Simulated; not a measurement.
Geometry optimisation, DFT PBEsol, scalar-relativistic, plane waves, PAW.

The input (input.yaml):

```yaml
crystal:
  lattice:
    - [6.222, 0.0, 0.0]
    - [-3.111, 5.38841, 0.0]
    - [0.0, 0.0, 16.40553]
  atoms:
    - { symbol: Al, position: [0.1666667, 0.3333333, 0.0609551] }
    - { symbol: Al, position: [0.3333333, 0.1666667, 0.2126722] }
    - { symbol: "N", position: [0.1666667, 0.3333333, 0.1777772] }
    - { symbol: "N", position: [0.3333333, 0.1666667, 0.3294944] }
    - { symbol: Al, position: [0.1666667, 0.8333333, 0.0609551] }
    - { symbol: Al, position: [0.3333333, 0.6666667, 0.2126722] }
    - { symbol: "N", position: [0.1666667, 0.8333333, 0.1777772] }
    - { symbol: "N", position: [0.3333333, 0.6666667, 0.3294944] }
    - { symbol: Al, position: [0.6666667, 0.3333333, 0.0609551] }
    - { symbol: Al, position: [0.8333333, 0.1666667, 0.2126722] }
    - { symbol: "N", position: [0.6666667, 0.3333333, 0.1777772] }
    - { symbol: "N", position: [0.8333333, 0.1666667, 0.3294944] }
    - { symbol: Al, position: [0.6666667, 0.8333333, 0.0609551] }
    - { symbol: Al, position: [0.8333333, 0.6666667, 0.2126722] }
    - { symbol: "N", position: [0.6666667, 0.8333333, 0.1777772] }
    - { symbol: "N", position: [0.8333333, 0.6666667, 0.3294944] }
    - { symbol: C, position: [0.5741637, 0.3971706, 0.3508287] }
    - { symbol: O, position: [0.5741637, 0.3971706, 0.4215365] }
basis:
  ecutwfc: 420.0
kpoints:
  mp_grid: { grid: [2, 2, 1] }
hamiltonian:
  xc: pbesol
scf:
  occupations: { method: fermi_dirac, width: 0.02 }
  lower_state_search: "off"
relax:
  f_tol: 0.08
  max_steps: 25
  adjacent_minimum: "off"
  constraints: [{ sites: [0, 4, 8, 12] }]
```

Run as:

```bash
$ dft run input.yaml --threads 1 --pin off --max-ram 3072MiB --backend cpu --events-out ev --progress --plain --runs-dir out
```

**Question.** Where does it end, and by what steps?

**Answer.** It did not converge within its limit. Limits of this set-up: coarse k mesh, thin slab, slab without dipole correction, no dispersion correction for a molecule that may bind weakly. After 24 steps the energy has fallen by 13.111 eV; N8 moved furthest, 2.10 Å. Parted: N4–C17, Al6–N8. Joined: N4–N8, Al6–N12, N8–N16, N12–C17.

```tsv
step	energy less start (eV)	largest force component (eV/Å)	accepted
0	0.0000	5.818	yes
1	-1.4889	3.603	yes
2	-2.8767	1.638	yes
3	-3.4581	3.817	yes
4	-4.0941	2.543	yes
5	-4.9424	2.478	yes
6	-6.1647	3.059	yes
7	-7.1979	2.261	yes
8	-8.1972	2.300	yes
9	-9.0290	2.288	yes
10	-9.3448	4.545	yes
11	-9.9263	1.271	yes
12	-10.2367	2.103	yes
13	-10.6886	2.174	yes
14	-11.0198	2.451	yes
15	-11.3207	0.759	yes
16	-11.5744	1.264	yes
17	-11.8687	1.226	yes
18	-12.2023	1.244	yes
19	-12.4662	1.138	yes
20	-12.6211	0.885	yes
21	-12.6920	0.919	yes
22	-12.8026	1.071	yes
23	-12.9918	0.428	yes
24	-13.1110	0.878	yes
```

```xyz
18
Lattice="6.2220 0.0000 0.0000 -3.1110 5.3884 0.0000 0.0000 0.0000 16.4055" Properties=species:S:1:pos:R:3
Al 0.000 1.796 1.000
Al 1.562 0.885 3.421
N 0.045 1.766 2.842
N 1.564 1.215 5.351
Al -1.556 4.490 1.000
Al -0.143 3.463 3.671
N -1.578 4.498 2.949
N 1.744 2.424 5.335
Al 3.111 1.796 1.000
Al 4.673 1.053 3.549
N 3.077 1.801 2.876
N 4.927 2.505 4.858
Al 1.556 4.490 1.000
Al 3.112 3.585 3.543
N 1.466 4.531 3.150
N 2.762 3.213 5.454
C 4.091 2.583 5.924
O 4.165 2.253 7.089
```

Run time: 3.6 min on 1 thread of Intel(R) Xeon(R) Platinum 8488C (Sapphire Rapids), on a shared host, peak memory 0.74 GiB.
